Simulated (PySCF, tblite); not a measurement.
# CH3F2GeN, a complex of two parts as drawn: infrared bands, NMR shifts, interaction energy, spin-spin couplings and electronic excitations, part 3 of 4

tblite 0.8.0 and PySCF 2.14.0. Atoms count from 0, parts from 1. The steps go on from the part before.

## 7. Interaction energy: wB97X-D3(BJ)/def2-TZVP

Job settings and geometry (Å):

```
{"job": {"kind": "inter", "xc": "wB97X-D3(BJ)", "basis": "def2-TZVP"}, "charge": 0, "multiplicity": 1, "parts": [{"atoms": "0-2", "charge": 0, "multiplicity": 1}, {"atoms": "3-7", "charge": 0, "multiplicity": 1}]}
F      0.092203     0.748268    -1.095394
Ge    -0.186793    -0.880533    -0.401389
F      1.287521    -0.846283     0.636160
C      2.236476    -1.987869    -1.768383
N      1.033701    -1.657950    -1.936333
H      2.821386    -2.486553    -2.537908
H      2.727858    -1.767905    -0.830761
H      0.618371    -1.875755    -2.832062
```

Method: wB97X-D3(BJ)/def2-TZVP interaction energy, counterpoise and uncorrected, gas phase.

What it wrote:

```text
part 1, own basis, geometry of the cluster
coarse grid: 18016 points
cycle   1  E = -2276.6403992785  dE = -7.039e-01  |g| = 1.052e+00  |ddm| = 1.440e+00
cycle   2  E = -2276.5166562226  dE =  1.237e-01  |g| = 1.503e+00  |ddm| = 1.158e+00
cycle   3  E = -2276.8076765549  dE = -2.910e-01  |g| = 7.158e-02  |ddm| = 5.814e-01
cycle   4  E = -2276.8081299429  dE = -4.534e-04  |g| = 4.025e-02  |ddm| = 5.382e-02
cycle   5  E = -2276.8083410190  dE = -2.111e-04  |g| = 4.542e-03  |ddm| = 2.356e-02
cycle   6  E = -2276.8083528766  dE = -1.186e-05  |g| = 1.973e-03  |ddm| = 9.799e-03
cycle   7  E = -2276.8083541521  dE = -1.275e-06  |g| = 1.376e-03  |ddm| = 3.097e-03
final grid: 36248 points
cycle   8  E = -2276.8085287489  dE = -2.189e-07  |g| = 1.739e-03  |ddm| = 1.610e-03
cycle   9  E = -2276.8085284769  dE =  2.719e-07  |g| = 2.288e-03  |ddm| = 1.513e-03
cycle  10  E = -2276.8085291831  dE = -7.061e-07  |g| = 5.177e-05  |ddm| = 8.399e-04
cycle  11  E = -2276.8085291862  dE = -3.108e-09  |g| = 2.450e-05  |ddm| = 1.604e-04
cycle  12  E = -2276.8085291863  dE = -1.555e-10  |g| = 1.151e-05  |ddm| = 2.389e-05
converged SCF energy = -2276.8085291863

part 2, own basis, geometry of the cluster
coarse grid: 4008 points
cycle   1  E = -94.6749258305  dE =  1.048e-01  |g| = 3.425e-01  |ddm| = 1.490e+00
cycle   2  E = -94.6738872870  dE =  1.039e-03  |g| = 3.984e-01  |ddm| = 4.697e-01
cycle   3  E = -94.7049087683  dE = -3.102e-02  |g| = 2.329e-02  |ddm| = 2.183e-01
cycle   4  E = -94.7050958374  dE = -1.871e-04  |g| = 9.527e-03  |ddm| = 3.124e-02
cycle   5  E = -94.7051272452  dE = -3.141e-05  |g| = 2.387e-03  |ddm| = 1.638e-02
cycle   6  E = -94.7051298338  dE = -2.589e-06  |g| = 1.009e-03  |ddm| = 5.301e-03
final grid: 38320 points
cycle   7  E = -94.6977576532  dE = -1.502e-05  |g| = 1.912e-03  |ddm| = 1.289e-02
cycle   8  E = -94.6977582396  dE = -5.864e-07  |g| = 1.164e-03  |ddm| = 2.343e-03
cycle   9  E = -94.6977585136  dE = -2.739e-07  |g| = 1.756e-04  |ddm| = 7.381e-04
cycle  10  E = -94.6977585190  dE = -5.465e-09  |g| = 1.352e-04  |ddm| = 2.743e-04
cycle  11  E = -94.6977585229  dE = -3.872e-09  |g| = 1.321e-05  |ddm| = 7.404e-05
cycle  12  E = -94.6977585230  dE = -9.240e-11  |g| = 2.930e-06  |ddm| = 3.601e-05
converged SCF energy = -94.6977585230

part 1, own basis, relaxed alone
coarse grid: 18016 points
cycle   1  E = -2276.6545576365  dE = -6.306e-01  |g| = 1.029e+00  |ddm| = 1.485e+00
cycle   2  E = -2276.5598165909  dE =  9.474e-02  |g| = 1.414e+00  |ddm| = 1.096e+00
cycle   3  E = -2276.8099533947  dE = -2.501e-01  |g| = 6.161e-02  |ddm| = 5.405e-01
cycle   4  E = -2276.8103195468  dE = -3.662e-04  |g| = 3.599e-02  |ddm| = 5.102e-02
cycle   5  E = -2276.8104839475  dE = -1.644e-04  |g| = 4.374e-03  |ddm| = 2.128e-02
cycle   6  E = -2276.8104933876  dE = -9.440e-06  |g| = 1.349e-03  |ddm| = 8.841e-03
final grid: 36248 points
cycle   7  E = -2276.8105199100  dE = -1.036e-06  |g| = 1.133e-03  |ddm| = 2.694e-03
cycle   8  E = -2276.8105199676  dE = -5.757e-08  |g| = 1.351e-03  |ddm| = 1.222e-03
cycle   9  E = -2276.8105201999  dE = -2.324e-07  |g| = 1.033e-04  |ddm| = 5.247e-04
cycle  10  E = -2276.8105202132  dE = -1.327e-08  |g| = 2.472e-05  |ddm| = 3.787e-04
cycle  11  E = -2276.8105202135  dE = -2.783e-10  |g| = 7.774e-06  |ddm| = 4.874e-05
converged SCF energy = -2276.8105202135

part 2, own basis, relaxed alone
coarse grid: 4008 points
cycle   1  E = -94.6767444493  dE =  9.160e-02  |g| = 3.372e-01  |ddm| = 1.484e+00
cycle   2  E = -94.6759643643  dE =  7.801e-04  |g| = 3.917e-01  |ddm| = 4.538e-01
cycle   3  E = -94.7059781929  dE = -3.001e-02  |g| = 2.342e-02  |ddm| = 2.111e-01
cycle   4  E = -94.7061655574  dE = -1.874e-04  |g| = 9.370e-03  |ddm| = 3.069e-02
cycle   5  E = -94.7061967166  dE = -3.116e-05  |g| = 2.225e-03  |ddm| = 1.599e-02
cycle   6  E = -94.7061991569  dE = -2.440e-06  |g| = 9.677e-04  |ddm| = 5.214e-03
final grid: 38320 points
cycle   7  E = -94.6988139768  dE = -1.523e-05  |g| = 1.858e-03  |ddm| = 1.257e-02
cycle   8  E = -94.6988145395  dE = -5.627e-07  |g| = 1.112e-03  |ddm| = 2.221e-03
cycle   9  E = -94.6988147920  dE = -2.525e-07  |g| = 1.660e-04  |ddm| = 7.004e-04
cycle  10  E = -94.6988147973  dE = -5.323e-09  |g| = 1.265e-04  |ddm| = 2.636e-04
cycle  11  E = -94.6988148007  dE = -3.385e-09  |g| = 1.427e-05  |ddm| = 7.020e-05
cycle  12  E = -94.6988148008  dE = -1.057e-10  |g| = 3.211e-06  |ddm| = 3.602e-05
converged SCF energy = -94.6988148008

cluster
final grid: 74568 points
cycle   1  E = -2371.5281818926  dE = -6.411e-02  |g| = 1.047e-01  |ddm| = 7.639e-01
cycle   2  E = -2371.5349741332  dE = -6.792e-03  |g| = 4.976e-02  |ddm| = 2.633e-01
cycle   3  E = -2371.5359844488  dE = -1.010e-03  |g| = 2.741e-02  |ddm| = 8.589e-02
cycle   4  E = -2371.5362963549  dE = -3.119e-04  |g| = 1.195e-02  |ddm| = 6.153e-02
cycle   5  E = -2371.5363302444  dE = -3.389e-05  |g| = 2.526e-03  |ddm| = 1.711e-02
cycle   6  E = -2371.5363329032  dE = -2.659e-06  |g| = 8.855e-04  |ddm| = 5.950e-03
cycle   7  E = -2371.5363332251  dE = -3.219e-07  |g| = 3.679e-04  |ddm| = 2.228e-03
cycle   8  E = -2371.5363332625  dE = -3.741e-08  |g| = 9.082e-05  |ddm| = 5.804e-04
cycle   9  E = -2371.5363332665  dE = -3.987e-09  |g| = 4.426e-05  |ddm| = 1.967e-04
cycle  10  E = -2371.5363332670  dE = -4.584e-10  |g| = 1.742e-05  |ddm| = 4.779e-05
converged SCF energy = -2371.5363332670

part 1 in the basis of the cluster
final grid: 74568 points
cycle   1  E = -2276.8094517491  dE = -9.193e-04  |g| = 6.455e-03  |ddm| = 2.449e-01
cycle   2  E = -2276.8094739125  dE = -2.216e-05  |g| = 2.386e-03  |ddm| = 3.369e-02
cycle   3  E = -2276.8094750124  dE = -1.100e-06  |g| = 2.206e-03  |ddm| = 6.434e-03
cycle   4  E = -2276.8094757307  dE = -7.183e-07  |g| = 2.890e-04  |ddm| = 2.022e-03
cycle   5  E = -2276.8094757430  dE = -1.228e-08  |g| = 1.189e-04  |ddm| = 2.898e-04
cycle   6  E = -2276.8094757455  dE = -2.489e-09  |g| = 1.476e-05  |ddm| = 1.411e-04
cycle   7  E = -2276.8094757455  dE = -5.457e-11  |g| = 1.191e-05  |ddm| = 2.028e-05
converged SCF energy = -2276.8094757455

part 2 in the basis of the cluster
final grid: 74568 points
cycle   1  E = -94.6982635913  dE = -5.061e-04  |g| = 6.008e-03  |ddm| = 1.367e-01
cycle   2  E = -94.6982932577  dE = -2.967e-05  |g| = 1.904e-03  |ddm| = 2.470e-02
cycle   3  E = -94.6982958304  dE = -2.573e-06  |g| = 1.724e-03  |ddm| = 6.533e-03
cycle   4  E = -94.6982965134  dE = -6.829e-07  |g| = 2.034e-04  |ddm| = 1.360e-03
cycle   5  E = -94.6982965417  dE = -2.830e-08  |g| = 9.104e-05  |ddm| = 5.128e-04
cycle   6  E = -94.6982965448  dE = -3.169e-09  |g| = 1.224e-05  |ddm| = 1.704e-04
cycle   7  E = -94.6982965450  dE = -1.147e-10  |g| = 2.641e-06  |ddm| = 5.254e-05
converged SCF energy = -94.6982965450

Interaction energy (kcal/mol)
  counterpoise      -22.006
  uncorrected       -22.936
  dispersion part    -4.083
  deformation         1.937
  binding           -20.069

Decomposition of the uncorrected value (kcal/mol)
  electrostatic     -77.895
  Pauli             104.388
  orbital           -45.346
  dispersion         -4.083

Charge of each part in the cluster: -0.193 0.193
```

Wall time 1.8 min (1 thread of Intel Xeon at 2.50GHz, shared host); peak memory 0.67 GiB.

Counterpoise interaction energy: -22.01 kcal/mol.

## 8. NMR shieldings: PBE0/pcSseg-1

Job settings and geometry (Å):

```
{"job": {"kind": "nmr", "xc": "PBE0", "basis": "pcSseg-1", "pop": false}, "charge": 0, "multiplicity": 1, "parts": [{"atoms": "0-2", "charge": 0, "multiplicity": 1}, {"atoms": "3-7", "charge": 0, "multiplicity": 1}]}
F      0.092203     0.748268    -1.095394
Ge    -0.186793    -0.880533    -0.401389
F      1.287521    -0.846283     0.636160
C      2.236476    -1.987869    -1.768383
N      1.033701    -1.657950    -1.936333
H      2.821386    -2.486553    -2.537908
H      2.727858    -1.767905    -0.830761
H      0.618371    -1.875755    -2.832062
```

With the program's defaults for keys left out, this is: GIAO PBE0/pcSseg-1 NMR shielding, non-relativistic, gas phase.

What it wrote:

```text
coarse grid: 35736 points
cycle   1  E = -2370.4467548487  dE = -4.020e-01  |g| = 1.186e+00  |ddm| = 2.471e+00
cycle   2  E = -2370.0561582373  dE =  3.906e-01  |g| = 1.953e+00  |ddm| = 1.739e+00
cycle   3  E = -2370.6082112123  dE = -5.521e-01  |g| = 2.269e-01  |ddm| = 1.206e+00
cycle   4  E = -2370.6146154029  dE = -6.404e-03  |g| = 8.527e-02  |ddm| = 1.511e-01
cycle   5  E = -2370.6153394105  dE = -7.240e-04  |g| = 3.584e-02  |ddm| = 5.974e-02
cycle   6  E = -2370.6155997446  dE = -2.603e-04  |g| = 6.234e-03  |ddm| = 2.282e-02
cycle   7  E = -2370.6156060577  dE = -6.313e-06  |g| = 1.996e-03  |ddm| = 6.434e-03
final grid: 74568 points
cycle   8  E = -2370.6155013183  dE =  1.083e-06  |g| = 3.372e-03  |ddm| = 3.059e-03
cycle   9  E = -2370.6154973691  dE =  3.949e-06  |g| = 5.925e-03  |ddm| = 4.955e-03
cycle  10  E = -2370.6155031643  dE = -5.795e-06  |g| = 2.677e-04  |ddm| = 3.178e-03
cycle  11  E = -2370.6155031781  dE = -1.378e-08  |g| = 5.465e-05  |ddm| = 1.958e-04
cycle  12  E = -2370.6155031787  dE = -5.898e-10  |g| = 1.281e-05  |ddm| = 4.341e-05
converged SCF energy = -2370.6155031787

GIAO shielding tensors (ppm)
atom      isotropic    diamagn.    paramagn.     s11        s22        s33       span
  0 F      242.898     480.724    -237.825    110.772    237.943    379.980    269.207
  1 Ge    1496.472    2753.912   -1257.440   1265.806   1367.447   1856.164    590.358
  2 F      279.849     480.240    -200.391    161.885    287.847    389.815    227.930
  3 C       10.730     248.599    -237.869    -91.056    -35.016    158.262    249.318
  4 N      -57.264     331.238    -388.502   -316.563    -64.614    209.385    525.948
  5 H       23.603      24.269      -0.666     21.415     23.076     26.320      4.905
  6 H       22.965      30.250      -7.285     19.188     20.761     28.948      9.760
  7 H       21.541      29.481      -7.940     16.244     22.926     25.452      9.208

== part 1 alone, relaxed ==
coarse grid: 18016 points
cycle   1  E = -2275.9141367985  dE = -5.856e-01  |g| = 1.181e+00  |ddm| = 1.592e+00
cycle   2  E = -2275.4193197553  dE =  4.948e-01  |g| = 2.093e+00  |ddm| = 1.664e+00
cycle   3  E = -2276.0712097952  dE = -6.519e-01  |g| = 2.454e-01  |ddm| = 1.138e+00
cycle   4  E = -2276.0793633308  dE = -8.154e-03  |g| = 7.253e-02  |ddm| = 1.453e-01
cycle   5  E = -2276.0798011264  dE = -4.378e-04  |g| = 6.737e-03  |ddm| = 3.875e-02
cycle   6  E = -2276.0798086916  dE = -7.565e-06  |g| = 5.371e-04  |ddm| = 5.777e-03
final grid: 36248 points
cycle   7  E = -2276.0797553752  dE = -9.720e-08  |g| = 5.109e-04  |ddm| = 8.056e-04
cycle   8  E = -2276.0797553494  dE =  2.581e-08  |g| = 6.462e-04  |ddm| = 4.758e-04
cycle   9  E = -2276.0797554017  dE = -5.231e-08  |g| = 1.332e-04  |ddm| = 3.211e-04
cycle  10  E = -2276.0797554041  dE = -2.380e-09  |g| = 2.039e-05  |ddm| = 6.625e-05
cycle  11  E = -2276.0797554042  dE = -4.366e-11  |g| = 5.583e-06  |ddm| = 1.479e-05
converged SCF energy = -2276.0797554042

GIAO shielding tensors (ppm)
atom      isotropic    diamagn.    paramagn.     s11        s22        s33       span
  0 F       94.753     479.128    -384.375   -245.209    186.986    342.482    587.691
  1 Ge    1345.820    2753.305   -1407.485    960.384   1303.425   1773.651    813.268
  2 F       94.766     479.128    -384.362   -245.170    187.003    342.465    587.635

== part 2 alone, relaxed ==
coarse grid: 4008 points
cycle   1  E = -94.4684770364  dE =  9.446e-02  |g| = 3.067e-01  |ddm| = 1.800e+00
cycle   2  E = -94.4340829251  dE =  3.439e-02  |g| = 5.057e-01  |ddm| = 6.098e-01
cycle   3  E = -94.4906895218  dE = -5.661e-02  |g| = 5.661e-02  |ddm| = 3.604e-01
cycle   4  E = -94.4913962031  dE = -7.067e-04  |g| = 1.932e-02  |ddm| = 5.033e-02
cycle   5  E = -94.4914831840  dE = -8.698e-05  |g| = 2.262e-03  |ddm| = 1.293e-02
cycle   6  E = -94.4914842402  dE = -1.056e-06  |g| = 3.507e-04  |ddm| = 1.927e-03
final grid: 38320 points
cycle   7  E = -94.5011637687  dE = -9.036e-06  |g| = 4.873e-03  |ddm| = 1.057e-02
cycle   8  E = -94.5011621153  dE =  1.653e-06  |g| = 5.724e-03  |ddm| = 7.804e-03
cycle   9  E = -94.5011690298  dE = -6.915e-06  |g| = 1.231e-03  |ddm| = 4.328e-03
cycle  10  E = -94.5011693756  dE = -3.457e-07  |g| = 1.353e-04  |ddm| = 7.441e-04
cycle  11  E = -94.5011693794  dE = -3.863e-09  |g| = 1.790e-05  |ddm| = 8.411e-05
cycle  12  E = -94.5011693795  dE = -6.492e-11  |g| = 2.304e-06  |ddm| = 1.440e-05
converged SCF energy = -94.5011693795

GIAO shielding tensors (ppm)
atom      isotropic    diamagn.    paramagn.     s11        s22        s33       span
  0 C       17.735     252.712    -234.978    -98.693     19.563    132.335    231.028
  1 N     -133.573     321.199    -454.772   -528.560   -124.039    251.879    780.439
  2 H       23.585      30.102      -6.517     20.761     23.040     26.954      6.193
  3 H       23.668      29.421      -5.753     21.982     23.601     25.422      3.440
  4 H       19.787      31.651     -11.864      8.627     24.864     25.870     17.243
```

Wall time 34 s (1 thread of Intel Xeon at 2.50GHz, shared host); peak memory 0.7 GiB.

In short: σ C3 10.7, F0 242.9, F2 279.8, Ge1 1496, H7 21.54, H6 22.97 ppm.

## 9. TDDFT and polarisability: PBE0/def2-TZVP

Job settings and geometry (Å):

```
{"job": {"kind": "uv", "xc": "PBE0", "basis": "def2-TZVP", "nstates": 1, "ntriplets": 0, "tda": true, "scf": {"aux": "cc-pvdz-ri", "max_cycle": 96}}, "charge": 0, "multiplicity": 1, "parts": [{"atoms": "0-2", "charge": 0, "multiplicity": 1}, {"atoms": "3-7", "charge": 0, "multiplicity": 1}]}
F      0.092203     0.748268    -1.095394
Ge    -0.186793    -0.880533    -0.401389
F      1.287521    -0.846283     0.636160
C      2.236476    -1.987869    -1.768383
N      1.033701    -1.657950    -1.936333
H      2.821386    -2.486553    -2.537908
H      2.727858    -1.767905    -0.830761
H      0.618371    -1.875755    -2.832062
```

With the program's defaults for keys left out, this is: TDA PBE0/def2-TZVP, vertical, gas phase, core orbitals frozen in the response.

What it wrote:

```text
final grid: 74568 points
cycle   1  E = -2374.1563625729  dE = -3.027e-01  |g| = 1.079e+00  |ddm| = 2.175e+00
cycle   2  E = -2373.7053638080  dE =  4.510e-01  |g| = 2.036e+00  |ddm| = 1.647e+00
cycle   3  E = -2374.3208059746  dE = -6.154e-01  |g| = 1.774e-01  |ddm| = 1.129e+00
cycle   4  E = -2374.3238577983  dE = -3.052e-03  |g| = 7.425e-02  |ddm| = 1.142e-01
cycle   5  E = -2374.3244330048  dE = -5.752e-04  |g| = 3.421e-02  |ddm| = 4.815e-02
cycle   6  E = -2374.3246637421  dE = -2.307e-04  |g| = 4.913e-03  |ddm| = 1.911e-02
cycle   7  E = -2374.3246683754  dE = -4.633e-06  |g| = 1.755e-03  |ddm| = 4.731e-03
cycle   8  E = -2374.3246688183  dE = -4.429e-07  |g| = 7.534e-04  |ddm| = 1.198e-03
cycle   9  E = -2374.3246689069  dE = -8.856e-08  |g| = 1.414e-04  |ddm| = 5.646e-04
cycle  10  E = -2374.3246689111  dE = -4.146e-09  |g| = 2.808e-05  |ddm| = 1.286e-04
cycle  11  E = -2374.3246689112  dE = -1.382e-10  |g| = 1.462e-05  |ddm| = 2.660e-05
converged SCF energy = -2374.3246689112

Static polarisability (au): isotropic 50.027, principal 39.059 46.718 64.303

Singlet excitations
state   eV       nm        f      main configurations
  1   3.6668    338.1   0.03225   H->L 0.98

== part 1 alone, relaxed ==
final grid: 36248 points
cycle   1  E = -2279.5822119746  dE = -4.862e-01  |g| = 1.064e+00  |ddm| = 1.492e+00
cycle   2  E = -2279.0479105184  dE =  5.343e-01  |g| = 2.140e+00  |ddm| = 1.497e+00
cycle   3  E = -2279.7397506499  dE = -6.918e-01  |g| = 1.772e-01  |ddm| = 1.005e+00
cycle   4  E = -2279.7429677840  dE = -3.217e-03  |g| = 5.957e-02  |ddm| = 1.019e-01
cycle   5  E = -2279.7432957350  dE = -3.280e-04  |g| = 6.700e-03  |ddm| = 2.574e-02
cycle   6  E = -2279.7433058812  dE = -1.015e-05  |g| = 5.952e-04  |ddm| = 5.793e-03
cycle   7  E = -2279.7433059584  dE = -7.717e-08  |g| = 2.186e-04  |ddm| = 7.683e-04
cycle   8  E = -2279.7433059648  dE = -6.408e-09  |g| = 1.091e-04  |ddm| = 1.738e-04
cycle   9  E = -2279.7433059665  dE = -1.663e-09  |g| = 3.376e-05  |ddm| = 5.829e-05
cycle  10  E = -2279.7433059666  dE = -1.673e-10  |g| = 2.825e-06  |ddm| = 2.065e-05
converged SCF energy = -2279.7433059666

Static polarisability (au): isotropic 26.819, principal 24.473 27.142 28.843

Singlet excitations
state   eV       nm        f      main configurations
  1   5.6817    218.2   0.15166   H->L 0.96

== part 2 alone, relaxed ==
final grid: 38320 points
cycle   1  E = -94.5290635910  dE =  8.827e-02  |g| = 3.085e-01  |ddm| = 1.495e+00
cycle   2  E = -94.4919553722  dE =  3.711e-02  |g| = 5.196e-01  |ddm| = 7.038e-01
cycle   3  E = -94.5517334110  dE = -5.978e-02  |g| = 5.783e-02  |ddm| = 4.176e-01
cycle   4  E = -94.5524409994  dE = -7.076e-04  |g| = 2.202e-02  |ddm| = 4.849e-02
cycle   5  E = -94.5525534272  dE = -1.124e-04  |g| = 2.270e-03  |ddm| = 1.349e-02
cycle   6  E = -94.5525545195  dE = -1.092e-06  |g| = 4.177e-04  |ddm| = 1.804e-03
cycle   7  E = -94.5525545600  dE = -4.047e-08  |g| = 1.089e-04  |ddm| = 3.886e-04
cycle   8  E = -94.5525545627  dE = -2.755e-09  |g| = 1.661e-05  |ddm| = 1.169e-04
cycle   9  E = -94.5525545628  dE = -5.983e-11  |g| = 1.221e-06  |ddm| = 1.775e-05
converged SCF energy = -94.5525545628

Static polarisability (au): isotropic 20.171, principal 13.296 19.332 27.887

Singlet excitations
state   eV       nm        f      main configurations
  1   5.1612    240.2   0.00368   H->L 0.99
```

Run time: 44 s. Hardware: 1 thread of Intel Xeon at 2.50GHz, shared host; peak memory 0.75 GiB.

The run ended normally, but its values are not to be used for the molecule: the fitting basis cc-pvdz-ri is not made for Coulomb and exchange fitting here.

(Part 3 of 4 ends here.)
